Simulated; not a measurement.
# NdH3: a trial structure relaxed

Aim: relax a trial structure of NdH3 and see where it ends.

Computed with an electronic-structure code (DFT PBE, scalar-relativistic, plane waves, PAW; 4f electrons in the core of a trivalent norm-conserving potential, unless a step's input says otherwise).

### Step 1. The system as given

The structure is cubic, space group Pm-3m (No. 221). Conventional cell: a = 3.935 Å, b = 3.935 Å, c = 3.935 Å, α = 90.00°, β = 90.00°, γ = 90.00°. Nd (site symmetry m-3m) is surrounded by 6 H at 1.97 Å. Around H (site symmetry 4/mmm) lie 2 Nd at 1.97 Å.

As a file:

```cif
data_structure
_symmetry_space_group_name_H-M 'P 1'
_symmetry_Int_Tables_number 1
_cell_length_a 3.9354
_cell_length_b 3.9354
_cell_length_c 3.9354
_cell_angle_alpha 90.000
_cell_angle_beta 90.000
_cell_angle_gamma 90.000
_cell_volume 60.95
loop_
_atom_site_label
_atom_site_type_symbol
_atom_site_fract_x
_atom_site_fract_y
_atom_site_fract_z
_atom_site_occupancy
Nd1 Nd 0.00000 0.00000 0.00000 1
H1 H 0.50000 0.00000 0.00000 1
H2 H 0.00000 0.50000 0.00000 1
H3 H 0.00000 0.00000 0.50000 1
```

A structure generator made this guess: random cell by space group and Wyckoff sites (Pm-3m, No. 221). Lengths come from tabulated atomic sizes and are only a guess.

### Step 2. Probe: one point on a coarse mesh

input.yaml reads:

```yaml
crystal:
  lattice:
    - [3.93538899, 0.0, 0.0]
    - [0.0, 3.93538899, 0.0]
    - [0.0, 0.0, 3.93538899]
  atoms:
    - { symbol: Nd, position: [0.0, 0.0, 0.0] }
    - { symbol: H, position: [0.5, 0.0, 0.0] }
    - { symbol: H, position: [0.0, 0.5, 0.0] }
    - { symbol: H, position: [0.0, 0.0, 0.5] }
basis:
  ecutwfc: 660
kpoints:
  mp_grid: { grid: [4, 4, 4] }
hamiltonian:
  xc: pbe
  pseudopotentials:
    kind: paw
    paw: { Nd: "pseudopotentials/pbe/nc/lanthanide_3plus/Nd.nc.paw" }
scf:
  occupations: { method: gaussian, width: 0.1 }
  lower_state_search: "off"
output:
  forces: true
  stress: true
  eigenvalues: true
```

Command:

```console
> dft run input.yaml --threads 1 --pin off --max-ram 2560MiB --backend cpu --events-out ev --progress --plain --runs-dir out
```

What it wrote, shortened:

```text
Warning: RAYON_NUM_THREADS=1 ignored (pool sized by the plan → 1); use --threads N
Nd: read from a norm-conserving record beside PAW files; such a site has no one-centre terms, and under a hybrid no exact exchange with its core (scaled_semilocal), whatever hamiltonian.pseudopotentials.frozen_core_exchange says
[...]
Pseudopotentials: kind: paw
Pseudopotential: Nd, nc, valence charge 11, recommended cutoff 653.07327 eV (normal), <dir>
Pseudopotential: H, paw, valence charge 1, recommended cutoff 420 eV (normal), H.paw
Functional definition: PBE
[...]
Crystal: 4 atoms, lattice volume = 60.948 Å³
Basis set: ecut = 660 eV, 2325 PW (Γ), exchange–correlation on 72×72×72 points (8 copies of the dense FFT grid, shifted against one another)
Bands: 11, of which v1, the nominal top of the filled ones, is band 7 counted from 1 (6 counted from 0)
Symmetry: 48 space group operations
Space group: Pm-3m (ITA 221), of the structure as read, at distance tolerance 3.9e-5 Å
k-points: 10 of 64
[...]
SCF iter   1: F=—  HF=-1087.846104 eV  |F-HF|=—  |Δ(HF+E_count)|=         —  Δρ=9.29e-2  dr2=5.03e0  ethr=3.10e-3  ⟨swp⟩=5.0  Hψ=619  notcnv=0
[...]
SCF iter   7: F=-1086.157838 eV  HF=-1086.157838 eV  |F-HF|=5.97e-9  |Δ(HF+E_count)|=   1.34e-8  Δρ=5.85e-6  dr2=1.77e-8  ethr=5.34e-10  ⟨swp⟩=3.0  Hψ=431  notcnv=0
[...]
SCF converged after 7 iterations
Free energy (F): -1086.157838 eV
[...]
E sigma→0 (E₀):  -1086.157176 eV
Entropy (-TS):   -0.001323 eV (-0.331 meV/atom)
Fermi energy:    4.742579 eV
[...]
--- Forces (eV/Å), atoms counted from 1 ---
  atom   1  Nd    -0.00000000    -0.00000000     0.00000000
  atom   2  H      0.00000000    -0.00000000    -0.00000000
  atom   3  H      0.00000000     0.00000000    -0.00000000
  atom   4  H      0.00000000     0.00000000     0.00000000
[...]
--- Stress (GPa, compression-positive) ---
       25.463635       0.000000       0.000000
        0.000000      25.463635       0.000000
        0.000000       0.000000      25.463635
  P = ⅓ Tr σ = 25.4636 GPa (254.636 kbar)
--- Band table (eV; the first three rows and the last of 10) ---
  k-point 0: bands = ["-32.1470", "-13.2464", "-13.2464", "-13.2464", "-0.4084", "0.2639", "0.2639", "9.6631", "9.6631", "9.6631", "11.9212"]
[...]
```

Run time: 2.1 s. Hardware: 1 thread of Intel Xeon at 2.50GHz (Skylake/Cascade Lake), shared host; peak memory 0.3 GiB.

Read-out: pressure 25.5 GPa, largest force 0.00 eV/Å, gap on this mesh 0.24 eV. A guess like this is first relaxed loosely on the coarse mesh.

### Step 3. A loose first relaxation

input.yaml, as its differences from that of step 2:

```diff
@@ -26 +26,6 @@
   eigenvalues: true
+relax:
+  adjacent_minimum: "off"
+  f_tol: 0.04
+  max_steps: 70
+  cell: { stress_tol: 0.4 }
```

Command:

```console
> dft run input.yaml --threads 1 --pin off --max-ram 2560MiB --backend cpu --events-out ev --progress --plain --runs-dir out
```

What it wrote:

```text
Warning: RAYON_NUM_THREADS=1 ignored (pool sized by the plan → 1); use --threads N
Nd: read from a norm-conserving record beside PAW files; such a site has no one-centre terms, and under a hybrid no exact exchange with its core (scaled_semilocal), whatever hamiltonian.pseudopotentials.frozen_core_exchange says
Engine: dft, x86_64-unknown-linux-gnu
[... 4 set-up lines as earlier in the session ...]
  parameter kappa = 0.804
  parameter beta = 0.06672455060314922
  exchange = pbe_x(kappa = kappa, mu = beta*pi^2/3)
  correlation = pbe_c(beta = beta)
Crystal: 4 atoms, lattice volume = 60.948 Å³
Basis set: ecut = 660 eV, 2325 PW (Γ), exchange–correlation on 72×72×72 points (8 copies of the dense FFT grid, shifted against one another)
Bands: 11, of which v1, the nominal top of the filled ones, is band 7 counted from 1 (6 counted from 0)
[... 2 set-up lines as earlier in the session ...]
k-points: 10 of 64
Non-local potential: Nd, projectors of the file, l = 0: 2, l = 1: 2, l = 2: 2, l = 3: 1
Non-local potential: H, projectors of the file, l = 0: 2, l = 1: 1
PAW form: soft (Blöchl's): semilocal exchange-correlation on the pseudo side does not see the compensation charge
PAW one-centre angular grid: H, 110 points (default); XC on 64 Gauss nodes
Initial density: superposition of atomic densities (chi_scale 0.1, normalization cell, long waves kept (reshape's long-wave potential 0.00 eV rms))
Initial wavefunctions: pseudopotential atomic-orbital guess
Functional: x = pbe(κ = 0.804, μ = 0.2195149727645171), c = pbe(β = 0.06672455060314922)
SCF iter   1: F=—  HF=-1087.846104 eV  |F-HF|=—  |Δ(HF+E_count)|=         —  Δρ=9.29e-2  dr2=5.03e0  ethr=3.10e-3  ⟨swp⟩=5.0  Hψ=619  notcnv=0
preconditioner: auto → none  [insulator: Δε(μ)=1.587 eV  Ē_g=7.197 eV  σ=0.100 eV  W_gap=1.00  n_scr=6 (ndim 8)  ℏωp=11.7 eV  f_vac=0.000  D(μ)=0.00/eV (n_scr^D=0)  ε∞_Penn≈3.6]
SCF iter   2: F=—  HF=-1086.256287 eV  |F-HF|=—  |Δ(HF+E_count)|=    1.59e0  Δρ=2.55e-2  dr2=4.27e-1  ethr=3.10e-3  ⟨swp⟩=2.1  Hψ=261  notcnv=0
SCF iter   3: F=—  HF=-1086.154648 eV  |F-HF|=—  |Δ(HF+E_count)|=   1.02e-1  Δρ=3.68e-3  dr2=3.10e-3  ethr=3.05e-3  ⟨swp⟩=2.0  Hψ=168  notcnv=0
SCF iter   4: F=—  HF=-1086.157798 eV  |F-HF|=—  |Δ(HF+E_count)|=   3.15e-3  Δρ=6.55e-4  dr2=2.95e-4  ethr=2.21e-5  ⟨swp⟩=2.8  Hψ=173  notcnv=0
SCF iter   5: F=—  HF=-1086.157838 eV  |F-HF|=—  |Δ(HF+E_count)|=   4.02e-5  Δρ=6.17e-5  dr2=8.89e-7  ethr=2.11e-6  ⟨swp⟩=2.0  Hψ=140  notcnv=0
SCF iter   6: F=—  HF=-1086.157838 eV  |F-HF|=—  |Δ(HF+E_count)|=   6.24e-7  Δρ=1.33e-5  dr2=7.48e-8  ethr=7.14e-10  ⟨swp⟩=7.8  Hψ=685  notcnv=0
SCF iter   7: F=-1086.157838 eV  HF=-1086.157838 eV  |F-HF|=5.97e-9  |Δ(HF+E_count)|=   1.34e-8  Δρ=5.85e-6  dr2=1.77e-8  ethr=5.34e-10  ⟨swp⟩=3.0  Hψ=431  notcnv=0
SCF 1 converged in 7 iterations: F = -1086.157838 eV  dr2 = 1.77e-8
relax step   1: F+E_penalty+E_count = -1086.15783765 eV  Δ(F+E_penalty+E_count) = +0.000e0 eV  max|allowed force component| = 7.108e-31 eV/Å  Δτ_max = 0.0000 Å  P = +25.464 GPa  Ω = 60.948 Å³  (7 SCF iters, dr2 threshold 1.00e-7 eV, accepted)
Crystal: 4 atoms, lattice volume = 70.304 Å³
Basis set: ecut = 660 eV, 2721 PW (Γ), exchange–correlation on 72×72×72 points (8 copies of the dense FFT grid, shifted against one another)
Initial density: handed on by an earlier stage of this run
Initial wavefunctions: those handed on with the density
iter 1 solved again at ethr=8.14e-4 eV; its pass at ethr=3.10e-3 eV (dr2=1.14e-1 eV) is discarded
SCF iter   1: F=—  HF=-1087.282092 eV  |F-HF|=—  |Δ(HF+E_count)|=         —  Δρ=1.16e-2  dr2=1.15e-1  ethr=8.14e-4  ⟨swp⟩=1.0  Hψ=910  notcnv=0
preconditioner: auto → none  [insulator: Δε(μ)=0.946 eV  Ē_g=5.880 eV  σ=0.100 eV  W_gap=1.00  n_scr=6 (ndim 8)  ℏωp=10.8 eV  f_vac=0.157  D(μ)=0.00/eV (n_scr^D=0)  ε∞_Penn≈4.4]
SCF iter   2: F=—  HF=-1087.253054 eV  |F-HF|=—  |Δ(HF+E_count)|=   2.90e-2  Δρ=3.39e-3  dr2=1.17e-2  ethr=8.14e-4  ⟨swp⟩=2.2  Hψ=151  notcnv=0
SCF iter   3: F=—  HF=-1087.251508 eV  |F-HF|=—  |Δ(HF+E_count)|=   1.55e-3  Δρ=4.01e-4  dr2=1.24e-4  ethr=8.38e-5  ⟨swp⟩=2.0  Hψ=159  notcnv=0
SCF iter   4: F=—  HF=-1087.251652 eV  |F-HF|=—  |Δ(HF+E_count)|=   1.44e-4  Δρ=1.53e-4  dr2=1.25e-5  ethr=8.88e-7  ⟨swp⟩=2.0  Hψ=180  notcnv=0
SCF iter   5: F=—  HF=-1087.251656 eV  |F-HF|=—  |Δ(HF+E_count)|=   3.86e-6  Δρ=4.57e-5  dr2=7.59e-7  ethr=8.93e-8  ⟨swp⟩=2.3  Hψ=175  notcnv=0
SCF iter   6: F=-1087.251657 eV  HF=-1087.251657 eV  |F-HF|=1.32e-8  |Δ(HF+E_count)|=   1.24e-6  Δρ=3.31e-6  dr2=7.52e-9  ethr=2.86e-9  ⟨swp⟩=7.0  Hψ=605  notcnv=0
SCF 2 converged in 6 iterations: F = -1087.251657 eV  dr2 = 7.52e-9
relax step   2: F+E_penalty+E_count = -1087.25165704 eV  Δ(F+E_penalty+E_count) = -1.094e0 eV  max|allowed force component| = 1.269e-31 eV/Å  Δτ_max = 0.0000 Å  P = +12.983 GPa  Ω = 70.304 Å³  energy of the carried Pulay correction = -2.567e-4 eV  (6 SCF iters, dr2 threshold 4.00e-7 eV, accepted)
Crystal: 4 atoms, lattice volume = 80.571 Å³
Basis set: ecut = 660 eV, 3071 PW (Γ), exchange–correlation on 72×72×72 points (8 copies of the dense FFT grid, shifted against one another)
iter 1 solved again at ethr=8.86e-4 eV; its pass at ethr=3.10e-3 eV (dr2=1.24e-1 eV) is discarded
SCF iter   1: F=—  HF=-1087.832562 eV  |F-HF|=—  |Δ(HF+E_count)|=         —  Δρ=1.10e-2  dr2=1.24e-1  ethr=8.86e-4  ⟨swp⟩=1.0  Hψ=908  notcnv=0
preconditioner: auto → none  [insulator: Δε(μ)=1.518 eV  Ē_g=5.560 eV  σ=0.100 eV  W_gap=1.00  n_scr=6 (ndim 8)  ℏωp=10.1 eV  f_vac=0.200  D(μ)=0.00/eV (n_scr^D=0)  ε∞_Penn≈4.3]
SCF iter   2: F=—  HF=-1087.798909 eV  |F-HF|=—  |Δ(HF+E_count)|=   3.37e-2  Δρ=3.16e-3  dr2=1.30e-2  ethr=8.86e-4  ⟨swp⟩=2.1  Hψ=145  notcnv=0
SCF iter   3: F=—  HF=-1087.797179 eV  |F-HF|=—  |Δ(HF+E_count)|=   1.73e-3  Δρ=4.52e-4  dr2=1.25e-4  ethr=9.32e-5  ⟨swp⟩=2.0  Hψ=151  notcnv=0
SCF iter   4: F=—  HF=-1087.797387 eV  |F-HF|=—  |Δ(HF+E_count)|=   2.07e-4  Δρ=8.90e-5  dr2=3.36e-6  ethr=8.94e-7  ⟨swp⟩=2.7  Hψ=180  notcnv=0
SCF iter   5: F=-1087.797394 eV  HF=-1087.797394 eV  |F-HF|=2.04e-8  |Δ(HF+E_count)|=   7.73e-6  Δρ=6.14e-6  dr2=3.27e-8  ethr=2.86e-9  ⟨swp⟩=7.7  Hψ=660  notcnv=0
SCF 3 converged in 5 iterations: F = -1087.797394 eV  dr2 = 3.27e-8
relax step   3: F+E_penalty+E_count = -1087.79739444 eV  Δ(F+E_penalty+E_count) = -5.457e-1 eV  max|allowed force component| = 1.355e-30 eV/Å  Δτ_max = 0.0000 Å  P = +4.782 GPa  Ω = 80.571 Å³  energy of the carried Pulay correction = -4.998e-4 eV  (5 SCF iters, dr2 threshold 4.00e-7 eV, accepted)
Crystal: 4 atoms, lattice volume = 88.049 Å³
Basis set: ecut = 660 eV, 3407 PW (Γ), exchange–correlation on 72×72×72 points (8 copies of the dense FFT grid, shifted against one another)
iter 1 solved again at ethr=3.64e-4 eV; its pass at ethr=3.10e-3 eV (dr2=5.10e-2 eV) is discarded
SCF iter   1: F=—  HF=-1087.941505 eV  |F-HF|=—  |Δ(HF+E_count)|=         —  Δρ=6.68e-3  dr2=5.11e-2  ethr=3.64e-4  ⟨swp⟩=1.0  Hψ=898  notcnv=0
preconditioner: auto → Resta (q_TF=auto, 2.008 Å⁻¹)  ε∞=4.3  [insulator: Δε(μ)=1.851 eV  Ē_g=5.360 eV  σ=0.100 eV  W_gap=1.00  n_scr=18 (ndim 8)  ℏωp=9.7 eV  f_vac=0.202  D(μ)=0.00/eV (n_scr^D=0)  ε∞_Penn≈4.3]
SCF iter   2: F=—  HF=-1087.929812 eV  |F-HF|=—  |Δ(HF+E_count)|=   1.17e-2  Δρ=3.18e-3  dr2=1.58e-2  ethr=3.64e-4  ⟨swp⟩=1.0  Hψ=110  notcnv=0
SCF iter   3: F=—  HF=-1087.925790 eV  |F-HF|=—  |Δ(HF+E_count)|=   4.02e-3  Δρ=6.41e-4  dr2=8.38e-4  ethr=1.13e-4  ⟨swp⟩=2.1  Hψ=145  notcnv=0
SCF iter   4: F=—  HF=-1087.926025 eV  |F-HF|=—  |Δ(HF+E_count)|=   2.35e-4  Δρ=1.72e-4  dr2=3.08e-5  ethr=5.99e-6  ⟨swp⟩=2.0  Hψ=144  notcnv=0
SCF iter   5: F=—  HF=-1087.926099 eV  |F-HF|=—  |Δ(HF+E_count)|=   7.46e-5  Δρ=5.30e-5  dr2=2.40e-6  ethr=2.20e-7  ⟨swp⟩=2.7  Hψ=167  notcnv=0
SCF iter   6: F=-1087.926109 eV  HF=-1087.926108 eV  |F-HF|=4.93e-7  |Δ(HF+E_count)|=   8.88e-6  Δρ=6.69e-6  dr2=3.93e-8  ethr=2.86e-9  ⟨swp⟩=7.6  Hψ=630  notcnv=0
SCF 4 converged in 6 iterations: F = -1087.926109 eV  dr2 = 3.93e-8
relax step   4: F+E_penalty+E_count = -1087.92610872 eV  Δ(F+E_penalty+E_count) = -1.287e-1 eV  max|allowed force component| = 1.048e-31 eV/Å  Δτ_max = 0.0000 Å  P = +0.965 GPa  Ω = 88.049 Å³  energy of the carried Pulay correction = -6.561e-4 eV  (6 SCF iters, dr2 threshold 4.00e-7 eV, accepted)
Crystal: 4 atoms, lattice volume = 90.474 Å³
Basis set: ecut = 660 eV, 3431 PW (Γ), exchange–correlation on 72×72×72 points (8 copies of the dense FFT grid, shifted against one another)
iter 1 solved again at ethr=3.23e-5 eV; its pass at ethr=3.10e-3 eV (dr2=4.53e-3 eV) is discarded
SCF iter   1: F=—  HF=-1087.934219 eV  |F-HF|=—  |Δ(HF+E_count)|=         —  Δρ=1.93e-3  dr2=4.37e-3  ethr=3.23e-5  ⟨swp⟩=2.0  Hψ=803  notcnv=0
preconditioner: auto → Resta (q_TF=auto, 1.999 Å⁻¹)  ε∞=4.2  [insulator: Δε(μ)=1.998 eV  Ē_g=5.331 eV  σ=0.100 eV  W_gap=1.00  n_scr=18 (ndim 8)  ℏωp=9.6 eV  f_vac=0.169  D(μ)=0.00/eV (n_scr^D=0)  ε∞_Penn≈4.2]
SCF iter   2: F=—  HF=-1087.933283 eV  |F-HF|=—  |Δ(HF+E_count)|=   9.37e-4  Δρ=9.14e-4  dr2=1.35e-3  ethr=3.12e-5  ⟨swp⟩=1.0  Hψ=110  notcnv=0
SCF iter   3: F=—  HF=-1087.933052 eV  |F-HF|=—  |Δ(HF+E_count)|=   2.30e-4  Δρ=1.80e-4  dr2=7.59e-5  ethr=9.61e-6  ⟨swp⟩=2.0  Hψ=138  notcnv=0
SCF iter   4: F=—  HF=-1087.933112 eV  |F-HF|=—  |Δ(HF+E_count)|=   5.98e-5  Δρ=4.54e-5  dr2=2.51e-6  ethr=5.42e-7  ⟨swp⟩=2.2  Hψ=146  notcnv=0
SCF iter   5: F=-1087.933122 eV  HF=-1087.933121 eV  |F-HF|=7.48e-7  |Δ(HF+E_count)|=   9.12e-6  Δρ=1.19e-5  dr2=1.49e-7  ethr=2.86e-9  ⟨swp⟩=8.1  Hψ=641  notcnv=0
SCF 5 converged in 5 iterations: F = -1087.933122 eV  dr2 = 1.49e-7
relax step   5: F+E_penalty+E_count = -1087.93312204 eV  Δ(F+E_penalty+E_count) = -7.013e-3 eV  max|allowed force component| = 5.829e-31 eV/Å  Δτ_max = 0.0000 Å  P = -0.016 GPa  Ω = 90.474 Å³  energy of the carried Pulay correction = -7.036e-4 eV  (5 SCF iters, dr2 threshold 4.00e-7 eV, accepted)
Basis set: ecut = 660 eV, 3431 PW (Γ), exchange–correlation on 80×80×80 points (8 copies of the dense FFT grid, shifted against one another)
Initial wavefunctions: pseudopotential atomic-orbital guess (no wavefunctions were taken with the density)
iter 1 solved again at ethr=3.33e-7 eV; its pass at ethr=3.10e-3 eV (dr2=4.67e-5 eV) is discarded
SCF iter   1: F=—  HF=-1087.949730 eV  |F-HF|=—  |Δ(HF+E_count)|=         —  Δρ=6.55e-4  dr2=4.07e-5  ethr=3.33e-7  ⟨swp⟩=3.5  Hψ=978  notcnv=0
preconditioner: auto → Resta (q_TF=auto, 1.999 Å⁻¹)  ε∞=4.2  [insulator: Δε(μ)=2.026 eV  Ē_g=5.349 eV  σ=0.100 eV  W_gap=1.00  n_scr=18 (ndim 8)  ℏωp=9.6 eV  f_vac=0.152  D(μ)=0.00/eV (n_scr^D=0)  ε∞_Penn≈4.2]
SCF iter   2: F=—  HF=-1087.950255 eV  |F-HF|=—  |Δ(HF+E_count)|=   5.25e-4  Δρ=3.37e-4  dr2=1.00e-5  ethr=2.91e-7  ⟨swp⟩=2.5  Hψ=170  notcnv=0
SCF iter   3: F=—  HF=-1087.950450 eV  |F-HF|=—  |Δ(HF+E_count)|=   1.95e-4  Δρ=1.23e-5  dr2=3.36e-8  ethr=7.16e-8  ⟨swp⟩=2.4  Hψ=177  notcnv=0
SCF iter   4: F=—  HF=-1087.950450 eV  |F-HF|=—  |Δ(HF+E_count)|=   4.82e-7  Δρ=1.08e-6  dr2=1.24e-9  ethr=1.83e-11  ⟨swp⟩=7.0  Hψ=578  notcnv=0
SCF iter   5: F=-1087.950450 eV  HF=-1087.950450 eV  |F-HF|=7.79e-10  |Δ(HF+E_count)|=   6.67e-9  Δρ=3.30e-7  dr2=1.46e-10  ethr=8.86e-12  ⟨swp⟩=3.0  Hψ=437  notcnv=0
SCF 6 converged in 5 iterations: F = -1087.950450 eV  dr2 = 1.46e-10
relax step   6: F+E_penalty+E_count = -1087.95044957 eV  Δ(F+E_penalty+E_count) = -1.733e-2 eV  max|allowed force component| = 2.684e-31 eV/Å  Δτ_max = 0.0000 Å  P = +0.322 GPa  Ω = 90.474 Å³  stress off target by 3.22e-1 GPa  SCF on the basis re-selected at this cell (its energy is not comparable with the rows above)  (5 SCF iters)
basis re-selected at this cell: Δ(F+E_penalty+E_count) = -1.733e-2 eV, ΔP = +0.338 GPa vs the last step (what re-selecting the basis moved, of the pressure what is left beyond the Pulay correction that the steps carried, after the strain that the cell walked since its last selection, with what the two solves' SCF thresholds leave and, on support functions, any second-order correction that the steps lacked; it is no measure of the basis error at this ecutwfc). The dense FFT grid was sized anew with the basis: this SCF ran on 40×40×40 points, the steps before it on 36×36×36, so part of this shift can come from that change (see relax.cell in the input reference). This SCF's stress stands 3.22e-1 GPa from its target on what of the cell is left free (relax.cell.stress_tol is 4.00e-1 GPa) and its largest allowed force component is 2.68e-31 eV/Å (relax.f_tol is 4.00e-2 eV/Å): within both
SCF converged after 5 iterations
Free energy (F): -1087.950450 eV
Harris-Foulkes:  -1087.950450 eV  (|F-HF|=7.79e-10)
Internal energy: -1087.950450 eV  (E = F + TS)
E sigma→0 (E₀):  -1087.950450 eV
Fermi energy:    1.860073 eV
--- Per-component energies (eV) ---
  E_band       = -179.216872
  E_kinetic    = 277.094719
  E_local      = -821.851559  (includes V_loc(G=0)·N_el)
  E_nonlocal   = 56.941615
  E_hartree    = 261.417406
  E_xc         = -279.964392
  E_vxc        = -212.283316  (∫ρ·V_xc dr)
  E_paw        = -1.576410  (= ΣΔE_a)
  E_vpaw       = -1.953177  (= ΣTr[D̂ρ^β])
  E_aug_tail   = -0.000011  (compensation charges beyond the density's cutoff)
  E_ewald      = -580.011817
  E_smearing   = -0.000000  (= −TS)
  E_closure    = 0.000000  (closes the sum)
  Σ components = -1087.950450   (vs F -1087.950450, Δ=0.00e0)
--- Forces (eV/Å), atoms counted from 1 ---
  atom   1  Nd     0.00000000    -0.00000000    -0.00000000
  atom   2  H     -0.00000000     0.00000000     0.00000000
  atom   3  H     -0.00000000    -0.00000000    -0.00000000
  atom   4  H      0.00000000     0.00000000     0.00000000
  max |Σ_I F_I| component: 1.10e-31 eV/Å
--- Stress (GPa, compression-positive) ---
        0.322005      -0.000000      -0.000000
       -0.000000       0.322005      -0.000000
       -0.000000      -0.000000       0.322005
  P = ⅓ Tr σ = 0.3220 GPa (3.220 kbar)
--- Band table (eV; the first three rows and the last of 10) ---
  k-point 0: bands = ["-36.2020", "-17.1900", "-17.1900", "-17.1900", "-2.2883", "-1.3080", "-1.3080", "5.4275", "5.4275", "5.4275", "8.4835"]
  k-point 1: bands = ["-36.2000", "-17.2579", "-17.1871", "-17.1871", "-1.9871", "-1.2663", "-0.6985", "4.8832", "4.8832", "5.4653", "6.6124"]
  k-point 2: bands = ["-36.1980", "-17.3243", "-17.1843", "-17.1843", "-1.7908", "-1.2236", "0.3524", "4.4858", "4.4858", "5.5039", "5.6086"]
  k-point 9: bands = ["-36.1900", "-17.3105", "-17.3105", "-17.3105", "0.8473", "0.8473", "0.8473", "3.2248", "3.2248", "3.2248", "5.3773"]
--- Relaxed structure (5 steps of the walk, 5 accepted, 1 SCFs on fresh bases) ---
  F+E_penalty+E_count = -1087.95044957 eV   max|allowed force component| = 2.684e-31 eV/Å   (the final SCF, on the basis selected at the relaxed cell)
  cell:  # Å, volume = 90.4744 Å³
    - [4.489265509529079, 5.522002262422777e-33, -7.703719777548941e-34]
    - [3.467676988409726e-33, 4.489265509529079, 0.0]
    - [-7.703719777548941e-34, 0.0, 4.489265509529079]
  atoms:
    - { symbol: Nd, position: [1.8922345084227289e-47, -1.4737125501865715e-47, -6.932880645331361e-48] }
    - { symbol: H, position: [0.5, 3.660618546942271e-47, 1.1225611782387222e-48] }
    - { symbol: H, position: [1.7875450381096604e-47, 0.5, 2.803578693566601e-48] }
    - { symbol: H, position: [-4.629228477879683e-47, -2.1090454996072195e-47, 0.5] }
```

Run time: 15 s. Hardware: 1 thread of Intel Xeon at 2.50GHz (Skylake/Cascade Lake), shared host; peak memory 0.34 GiB.

Step by step:

```
step  E - E(step 1) (eV/cell)  largest force component (eV/Å)  pressure (GPa)  volume (Å³)
   1                   0.0000                          0.0000           25.46        60.95
   2                  -1.0938                          0.0000           12.98        70.30
   3                  -1.6396                          0.0000            4.78        80.57
   4                  -1.7683                          0.0000            0.97        88.05
   5                  -1.7753                          0.0000           -0.02        90.47
   6                  -1.7926                          0.0000            0.32        90.47
```

Step 1 is the start. Step 6 repeats the geometry before it on a plane-wave basis chosen anew for that cell, so its energy need not be comparable with the rows above.

|  | before | after | change |
| --- | --- | --- | --- |
| a (Å) | 3.935 | 4.489 | +14.1 % |
| b (Å) | 3.935 | 4.489 | +14.1 % |
| c (Å) | 3.935 | 4.489 | +14.1 % |
| volume (Å³/atom) | 15.24 | 22.62 | +48.4 % |
| shortest distance (Å) | 1.968 | 2.245 | +14.1 % |
| space group (0.01 Å) | Pm-3m | Pm-3m | same |


The run keeps the 48 symmetry operations of the start, so it could not have lowered the symmetry.

(Continued in part 2 of 2.)
